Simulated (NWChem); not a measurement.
```csv
,SMILES,formula,geometry optimised at
A,[Cl][Ge][Br],"GeBrCl, singlet",PBE0/def2-SVP
B,[Cl][GeH],"GeHCl, singlet",PBE0/def2-SVP
C,C=C(F)F,C2H2F2,B3LYP/6-31G* (spherical d)
D,C(=C)(Cl)F,C2H2ClF,B3LYP/6-31G* (spherical d)
```

Problem. Rank by lowest singlet excitation energy, lowest first, as NWChem gives it at PBE/def2-SVPD, TDA.

Solution. B (2.65 eV), A (3.35 eV), D (6.10 eV), C (6.72 eV)
